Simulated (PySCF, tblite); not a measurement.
# C4H13FSSi2, a solvent cluster: infrared bands, interaction energy, NMR shifts and core binding energies, part 3 of 4

tblite 0.8.0 and PySCF 2.14.0. Atoms count from 0, parts from 1. The steps go on from the part before.

### 7 Interaction energy: PBE-D3(BJ)/def2-SVP

The job: settings as JSON, then the geometry in Å.

```
{"job": {"kind": "inter", "xc": "PBE", "basis": "def2-SVP", "disp": "d3bj"}, "charge": 0, "multiplicity": 1, "parts": [{"atoms": "0-18", "charge": 0, "multiplicity": 1}, {"atoms": "19-20", "charge": 0, "multiplicity": 1}]}
C      3.737128     1.184499    -0.643347
S      2.325614     0.237329    -1.286563
Si     1.427002    -0.460189     0.574345
Si    -0.602557    -1.440277     0.055028
C     -1.830728    -0.118850    -0.479258
C     -2.602979     0.643376     0.563316
C     -3.307394    -0.341444    -0.306017
H      3.385790     1.940379     0.052036
H      4.424972     0.504766    -0.150538
H      4.221947     1.651146    -1.494279
H      1.414547     0.764152     1.383464
H      2.489353    -1.288587     1.153349
H     -1.086272    -2.085413     1.284908
H     -0.509700    -2.478011    -0.980170
H     -1.556270     0.460709    -1.352976
H     -2.454390     0.387917     1.602426
H     -2.779294     1.695162     0.397630
H     -3.637697    -1.268765     0.137747
H     -3.971358     0.030003    -1.071913
F      0.285492     2.343479    -1.966979
H      0.986042     1.702773    -1.867218
```

Method: PBE-D3(BJ)/def2-SVP interaction energy, counterpoise and uncorrected, gas phase.

The program printed:

```text
part 1, own basis, geometry of the cluster
coarse grid: 16656 points
cycle   1  E = -1135.4240734220  dE =  3.541e-01  |g| = 5.222e-01  |ddm| = 4.330e+00
cycle   2  E = -1135.2792609967  dE =  1.448e-01  |g| = 8.848e-01  |ddm| = 1.722e+00
cycle   3  E = -1135.5051749994  dE = -2.259e-01  |g| = 8.408e-02  |ddm| = 1.154e+00
cycle   4  E = -1135.5074266399  dE = -2.252e-03  |g| = 3.158e-02  |ddm| = 1.848e-01
cycle   5  E = -1135.5077216410  dE = -2.950e-04  |g| = 1.063e-02  |ddm| = 5.095e-02
cycle   6  E = -1135.5077500426  dE = -2.840e-05  |g| = 2.996e-03  |ddm| = 1.381e-02
cycle   7  E = -1135.5077526505  dE = -2.608e-06  |g| = 5.262e-04  |ddm| = 4.498e-03
final grid: 144896 points
cycle   8  E = -1135.6804510175  dE = -2.212e-05  |g| = 1.448e-02  |ddm| = 4.575e-02
cycle   9  E = -1135.6803436562  dE =  1.074e-04  |g| = 2.445e-02  |ddm| = 3.994e-02
cycle  10  E = -1135.6805063593  dE = -1.627e-04  |g| = 1.572e-03  |ddm| = 2.674e-02
cycle  11  E = -1135.6805072247  dE = -8.654e-07  |g| = 3.096e-04  |ddm| = 2.683e-03
cycle  12  E = -1135.6805072518  dE = -2.713e-08  |g| = 9.587e-05  |ddm| = 5.169e-04
cycle  13  E = -1135.6805072547  dE = -2.950e-09  |g| = 1.707e-05  |ddm| = 1.624e-04
cycle  14  E = -1135.6805072548  dE = -9.641e-11  |g| = 5.288e-06  |ddm| = 3.028e-05
converged SCF energy = -1135.6805072548

part 2, own basis, geometry of the cluster
coarse grid: 1712 points
cycle   1  E = -100.1819476987  dE = -2.295e-03  |g| = 5.870e-01  |ddm| = 1.011e+00
cycle   2  E = -100.0879283960  dE =  9.402e-02  |g| = 9.745e-01  |ddm| = 8.817e-01
cycle   3  E = -100.2392027714  dE = -1.513e-01  |g| = 1.257e-02  |ddm| = 5.555e-01
cycle   4  E = -100.2392256739  dE = -2.290e-05  |g| = 3.963e-03  |ddm| = 7.059e-03
cycle   5  E = -100.2392278022  dE = -2.128e-06  |g| = 6.041e-04  |ddm| = 2.040e-03
final grid: 16976 points
cycle   6  E = -100.2536466657  dE = -1.627e-05  |g| = 1.596e-03  |ddm| = 8.400e-03
cycle   7  E = -100.2536463182  dE =  3.475e-07  |g| = 2.430e-03  |ddm| = 2.502e-03
cycle   8  E = -100.2536472821  dE = -9.639e-07  |g| = 1.240e-04  |ddm| = 1.354e-03
cycle   9  E = -100.2536472859  dE = -3.793e-09  |g| = 9.640e-06  |ddm| = 1.382e-04
cycle  10  E = -100.2536472859  dE = -1.552e-11  |g| = 2.199e-06  |ddm| = 8.384e-06
converged SCF energy = -100.2536472859

part 1, own basis, relaxed alone
coarse grid: 16656 points
cycle   1  E = -1135.4266933888  dE =  3.678e-01  |g| = 5.196e-01  |ddm| = 4.335e+00
cycle   2  E = -1135.2849440976  dE =  1.417e-01  |g| = 8.790e-01  |ddm| = 1.695e+00
cycle   3  E = -1135.5067428097  dE = -2.218e-01  |g| = 8.309e-02  |ddm| = 1.135e+00
cycle   4  E = -1135.5089267610  dE = -2.184e-03  |g| = 3.063e-02  |ddm| = 1.777e-01
cycle   5  E = -1135.5091949172  dE = -2.682e-04  |g| = 1.068e-02  |ddm| = 4.813e-02
cycle   6  E = -1135.5092236610  dE = -2.874e-05  |g| = 2.909e-03  |ddm| = 1.401e-02
cycle   7  E = -1135.5092261348  dE = -2.474e-06  |g| = 5.937e-04  |ddm| = 4.663e-03
final grid: 144896 points
cycle   8  E = -1135.6819156185  dE = -2.227e-05  |g| = 1.442e-02  |ddm| = 4.561e-02
cycle   9  E = -1135.6818110441  dE =  1.046e-04  |g| = 2.423e-02  |ddm| = 3.999e-02
cycle  10  E = -1135.6819707018  dE = -1.597e-04  |g| = 1.543e-03  |ddm| = 2.641e-02
cycle  11  E = -1135.6819715146  dE = -8.128e-07  |g| = 3.118e-04  |ddm| = 2.589e-03
cycle  12  E = -1135.6819715425  dE = -2.798e-08  |g| = 9.272e-05  |ddm| = 5.240e-04
cycle  13  E = -1135.6819715453  dE = -2.782e-09  |g| = 1.689e-05  |ddm| = 1.610e-04
cycle  14  E = -1135.6819715454  dE = -8.413e-11  |g| = 5.327e-06  |ddm| = 2.955e-05
converged SCF energy = -1135.6819715454

part 2, own basis, relaxed alone
coarse grid: 1712 points
cycle   1  E = -100.1847399856  dE =  8.641e-03  |g| = 5.863e-01  |ddm| = 1.031e+00
cycle   2  E = -100.0997515467  dE =  8.499e-02  |g| = 9.485e-01  |ddm| = 8.588e-01
cycle   3  E = -100.2409563810  dE = -1.412e-01  |g| = 1.232e-02  |ddm| = 5.346e-01
cycle   4  E = -100.2409776448  dE = -2.126e-05  |g| = 3.706e-03  |ddm| = 7.053e-03
cycle   5  E = -100.2409795203  dE = -1.875e-06  |g| = 5.204e-04  |ddm| = 1.986e-03
final grid: 16976 points
cycle   6  E = -100.2541188466  dE = -1.368e-05  |g| = 3.166e-03  |ddm| = 9.293e-03
cycle   7  E = -100.2541169575  dE =  1.889e-06  |g| = 4.892e-03  |ddm| = 4.429e-03
cycle   8  E = -100.2541207049  dE = -3.747e-06  |g| = 1.503e-04  |ddm| = 2.616e-03
cycle   9  E = -100.2541207096  dE = -4.678e-09  |g| = 6.627e-06  |ddm| = 1.291e-04
cycle  10  E = -100.2541207096  dE = -7.390e-12  |g| = 1.385e-06  |ddm| = 6.037e-06
converged SCF energy = -100.2541207096

cluster
final grid: 161872 points
cycle   1  E = -1235.9532251430  dE = -2.095e-02  |g| = 7.605e-02  |ddm| = 1.161e+00
cycle   2  E = -1235.9520286436  dE =  1.196e-03  |g| = 9.949e-02  |ddm| = 3.017e-01
cycle   3  E = -1235.9551578099  dE = -3.129e-03  |g| = 1.723e-02  |ddm| = 1.653e-01
cycle   4  E = -1235.9552360019  dE = -7.819e-05  |g| = 2.806e-03  |ddm| = 2.428e-02
cycle   5  E = -1235.9552380655  dE = -2.064e-06  |g| = 1.046e-03  |ddm| = 4.633e-03
cycle   6  E = -1235.9552383531  dE = -2.876e-07  |g| = 3.282e-04  |ddm| = 1.589e-03
cycle   7  E = -1235.9552383834  dE = -3.033e-08  |g| = 6.890e-05  |ddm| = 5.355e-04
cycle   8  E = -1235.9552383850  dE = -1.581e-09  |g| = 1.988e-05  |ddm| = 1.337e-04
cycle   9  E = -1235.9552383851  dE = -1.046e-10  |g| = 6.420e-06  |ddm| = 3.186e-05
converged SCF energy = -1235.9552383851

part 1 in the basis of the cluster
final grid: 161872 points
cycle   1  E = -1135.6823724101  dE = -1.877e-03  |g| = 7.143e-03  |ddm| = 2.558e-01
cycle   2  E = -1135.6823624507  dE =  9.959e-06  |g| = 9.102e-03  |ddm| = 3.217e-02
cycle   3  E = -1135.6823894733  dE = -2.702e-05  |g| = 1.274e-03  |ddm| = 1.720e-02
cycle   4  E = -1135.6823900063  dE = -5.329e-07  |g| = 5.015e-04  |ddm| = 2.905e-03
cycle   5  E = -1135.6823900913  dE = -8.506e-08  |g| = 1.046e-04  |ddm| = 8.185e-04
cycle   6  E = -1135.6823900945  dE = -3.130e-09  |g| = 4.067e-05  |ddm| = 1.879e-04
cycle   7  E = -1135.6823900949  dE = -4.525e-10  |g| = 8.484e-06  |ddm| = 5.529e-05
converged SCF energy = -1135.6823900949

part 2 in the basis of the cluster
final grid: 161872 points
cycle   1  E = -100.2593622640  dE = -5.716e-03  |g| = 3.027e-02  |ddm| = 7.146e-01
cycle   2  E = -100.2591333220  dE =  2.289e-04  |g| = 4.892e-02  |ddm| = 4.679e-02
cycle   3  E = -100.2595070336  dE = -3.737e-04  |g| = 8.482e-04  |ddm| = 3.352e-02
cycle   4  E = -100.2595071525  dE = -1.189e-07  |g| = 1.153e-04  |ddm| = 5.965e-04
cycle   5  E = -100.2595071545  dE = -1.964e-09  |g| = 6.785e-06  |ddm| = 8.068e-05
cycle   6  E = -100.2595071545  dE = -6.423e-12  |g| = 9.195e-07  |ddm| = 3.921e-06
converged SCF energy = -100.2595071545

Interaction energy (kcal/mol)
  counterpoise       -9.691
  uncorrected       -14.558
  dispersion part    -1.319
  deformation         1.238
  binding            -8.453

Decomposition of the uncorrected value (kcal/mol)
  electrostatic     -11.387
  Pauli              12.559
  orbital           -14.410
  dispersion         -1.319

Charge of each part in the cluster: 0.046 -0.046
```

Run time: 2.1 min. Hardware: 1 thread of Arm Neoverse N1, shared host; peak memory 0.59 GiB.

Counterpoise interaction energy: -9.69 kcal/mol.

### 8 NMR shieldings: KT3/pcSseg-1

The job, as its differences from that of step 7:

```diff
@@ -1,2 +1,2 @@
-{"job": {"kind": "inter", "xc": "PBE", "basis": "def2-SVP", "disp": "d3bj"}, "charge": 0, "multiplicity": 1, "parts": [{"atoms": "0-18", "charge": 0, "multiplicity": 1}, {"atoms": "19-20", "charge": 0, "multiplicity": 1}]}
+{"job": {"kind": "nmr", "xc": "KT3", "basis": "pcSseg-1", "pop": true}, "charge": 0, "multiplicity": 1, "parts": [{"atoms": "0-18", "charge": 0, "multiplicity": 1}, {"atoms": "19-20", "charge": 0, "multiplicity": 1}]}
 C      3.737128     1.184499    -0.643347
```

With the program's defaults for keys left out, this is: GIAO KT3/pcSseg-1 NMR shielding, non-relativistic, gas phase.

The program printed:

```text
coarse grid: 18368 points
cycle   1  E = -1248.1593329442  dE =  4.237e-01  |g| = 8.536e-01  |ddm| = 4.020e+00
cycle   2  E = -1247.9019162361  dE =  2.574e-01  |g| = 1.435e+00  |ddm| = 2.169e+00
cycle   3  E = -1248.3019459753  dE = -4.000e-01  |g| = 1.023e-01  |ddm| = 1.566e+00
cycle   4  E = -1248.3044020049  dE = -2.456e-03  |g| = 3.905e-02  |ddm| = 1.958e-01
cycle   5  E = -1248.3048392040  dE = -4.372e-04  |g| = 1.119e-02  |ddm| = 6.731e-02
cycle   6  E = -1248.3048727801  dE = -3.358e-05  |g| = 3.535e-03  |ddm| = 1.680e-02
cycle   7  E = -1248.3048760884  dE = -3.308e-06  |g| = 7.732e-04  |ddm| = 4.474e-03
final grid: 161872 points
cycle   8  E = -1248.4046598093  dE = -2.517e-04  |g| = 2.950e-02  |ddm| = 5.050e-02
cycle   9  E = -1248.4044986600  dE =  1.611e-04  |g| = 4.243e-02  |ddm| = 4.686e-02
cycle  10  E = -1248.4047644249  dE = -2.658e-04  |g| = 4.266e-03  |ddm| = 3.225e-02
cycle  11  E = -1248.4047668185  dE = -2.394e-06  |g| = 8.014e-04  |ddm| = 4.539e-03
cycle  12  E = -1248.4047670221  dE = -2.035e-07  |g| = 1.571e-04  |ddm| = 1.433e-03
cycle  13  E = -1248.4047670275  dE = -5.468e-09  |g| = 5.896e-05  |ddm| = 2.428e-04
cycle  14  E = -1248.4047670285  dE = -9.927e-10  |g| = 1.294e-05  |ddm| = 7.378e-05
converged SCF energy = -1248.4047670285

GIAO shielding tensors (ppm)
atom      isotropic    diamagn.    paramagn.     s11        s22        s33       span
  0 C      163.800     250.244     -86.444    148.231    155.406    187.763     39.532
  1 S      693.971    1064.194    -370.222    597.384    625.748    858.782    261.399
  2 Si     408.106     884.298    -476.192    368.754    385.046    470.517    101.763
  3 Si     425.149     884.337    -459.188    381.826    402.142    491.477    109.651
  4 C      190.659     250.932     -60.273    167.338    182.166    222.473     55.135
  5 C      178.421     250.720     -72.299    149.538    174.254    211.471     61.933
  6 C      177.075     257.217     -80.141    150.079    173.081    208.066     57.987
  7 H       29.607      31.076      -1.469     24.359     27.997     36.466     12.107
  8 H       29.525      28.768       0.757     24.287     26.942     37.347     13.060
  9 H       29.398      28.153       1.244     23.669     26.399     38.124     14.455
 10 H       27.213      32.967      -5.754     24.426     25.687     31.527      7.101
 11 H       27.283      31.112      -3.830     23.030     25.769     33.050     10.020
 12 H       28.554      31.558      -3.004     24.658     27.329     33.675      9.017
 13 H       27.464      30.589      -3.125     23.508     25.804     33.079      9.571
 14 H       31.403      33.763      -2.360     23.424     28.792     41.993     18.569
 15 H       31.646      32.261      -0.615     26.303     29.046     39.588     13.285
 16 H       30.951      31.145      -0.195     25.615     26.781     40.456     14.842
 17 H       31.497      31.482       0.015     25.343     29.160     39.988     14.644
 18 H       30.943      30.332       0.611     24.898     27.113     40.819     15.921
 19 F      373.637     473.060     -99.423    298.797    320.248    501.866    203.070
 20 H       25.088      30.044      -4.956     11.769     14.813     48.681     36.912

== part 1 alone, relaxed ==
coarse grid: 16656 points
cycle   1  E = -1146.6611640239  dE =  4.087e-01  |g| = 5.324e-01  |ddm| = 3.913e+00
cycle   2  E = -1146.5373804116  dE =  1.238e-01  |g| = 8.475e-01  |ddm| = 1.674e+00
cycle   3  E = -1146.7414672264  dE = -2.041e-01  |g| = 9.505e-02  |ddm| = 1.147e+00
cycle   4  E = -1146.7440396737  dE = -2.572e-03  |g| = 2.608e-02  |ddm| = 1.689e-01
cycle   5  E = -1146.7442336529  dE = -1.940e-04  |g| = 8.383e-03  |ddm| = 4.006e-02
cycle   6  E = -1146.7442510526  dE = -1.740e-05  |g| = 2.756e-03  |ddm| = 1.040e-02
cycle   7  E = -1146.7442531852  dE = -2.133e-06  |g| = 5.066e-04  |ddm| = 3.880e-03
final grid: 144896 points
cycle   8  E = -1146.8071860496  dE = -2.324e-04  |g| = 1.515e-02  |ddm| = 4.412e-02
cycle   9  E = -1146.8071797900  dE =  6.260e-06  |g| = 1.046e-02  |ddm| = 1.873e-02
cycle  10  E = -1146.8071949604  dE = -1.517e-05  |g| = 4.976e-03  |ddm| = 1.752e-02
cycle  11  E = -1146.8072027852  dE = -7.825e-06  |g| = 4.775e-04  |ddm| = 6.846e-03
cycle  12  E = -1146.8072028467  dE = -6.152e-08  |g| = 1.191e-04  |ddm| = 7.161e-04
cycle  13  E = -1146.8072028505  dE = -3.752e-09  |g| = 3.851e-05  |ddm| = 1.551e-04
cycle  14  E = -1146.8072028509  dE = -4.109e-10  |g| = 9.067e-06  |ddm| = 6.169e-05
converged SCF energy = -1146.8072028509

GIAO shielding tensors (ppm)
atom      isotropic    diamagn.    paramagn.     s11        s22        s33       span
  0 C      164.249     250.177     -85.928    151.645    153.823    187.280     35.635
  1 S      709.566    1063.624    -354.058    606.620    617.261    904.816    298.196
  2 Si     412.007     883.687    -471.680    374.611    379.063    482.346    107.734
  3 Si     423.537     883.900    -460.363    381.111    401.228    488.271    107.160
  4 C      190.582     249.593     -59.011    167.373    181.606    222.767     55.394
  5 C      178.305     250.690     -72.385    149.624    173.599    211.693     62.069
  6 C      177.654     256.685     -79.031    150.126    173.061    209.776     59.651
  7 H       29.651      30.600      -0.949     24.314     27.665     36.973     12.659
  8 H       29.639      28.912       0.727     24.385     27.402     37.131     12.746
  9 H       29.522      28.584       0.938     23.764     26.582     38.219     14.455
 10 H       27.154      32.003      -4.850     24.011     25.321     32.129      8.118
 11 H       27.345      30.817      -3.471     23.507     25.663     32.866      9.359
 12 H       28.598      31.390      -2.793     24.827     27.528     33.438      8.611
 13 H       27.472      30.417      -2.945     23.484     25.943     32.988      9.505
 14 H       31.850      33.673      -1.823     24.086     30.034     41.429     17.344
 15 H       31.568      31.913      -0.345     26.087     29.078     39.539     13.452
 16 H       31.025      30.934       0.091     25.722     26.647     40.706     14.984
 17 H       31.502      31.294       0.208     25.368     29.239     39.901     14.533
 18 H       30.957      30.335       0.622     25.033     26.962     40.875     15.842

== part 2 alone, relaxed ==
coarse grid: 1712 points
cycle   1  E = -101.4759067775  dE =  1.985e-02  |g| = 6.753e-01  |ddm| = 8.953e-01
cycle   2  E = -101.3765138987  dE =  9.939e-02  |g| = 1.067e+00  |ddm| = 7.825e-01
cycle   3  E = -101.5448578112  dE = -1.683e-01  |g| = 1.084e-02  |ddm| = 4.867e-01
cycle   4  E = -101.5448738834  dE = -1.607e-05  |g| = 4.207e-03  |ddm| = 5.228e-03
cycle   5  E = -101.5448760932  dE = -2.210e-06  |g| = 7.548e-04  |ddm| = 1.629e-03
final grid: 16976 points
cycle   6  E = -101.5806338168  dE = -8.013e-06  |g| = 2.599e-02  |ddm| = 1.779e-02
cycle   7  E = -101.5805134480  dE =  1.204e-04  |g| = 3.918e-02  |ddm| = 2.685e-02
cycle   8  E = -101.5807267460  dE = -2.133e-04  |g| = 1.968e-04  |ddm| = 1.626e-02
cycle   9  E = -101.5807267511  dE = -5.046e-09  |g| = 3.179e-05  |ddm| = 9.212e-05
cycle  10  E = -101.5807267512  dE = -1.467e-10  |g| = 3.082e-06  |ddm| = 1.651e-05
converged SCF energy = -101.5807267512

GIAO shielding tensors (ppm)
atom      isotropic    diamagn.    paramagn.     s11        s22        s33       span
  0 F      398.554     465.586     -67.032    355.988    355.988    483.684    127.696
  1 H       29.549      29.251       0.297     22.825     22.825     42.997     20.172
```

Run time: 2.7 min. Hardware: 1 thread of Arm Neoverse N1, shared host; peak memory 0.93 GiB.

In short: δ C0 20.9, C6 7.6, C5 6.3, C4 -5.9, H20 6.67, H10 4.55 ppm.

[end of part 3 of 4]
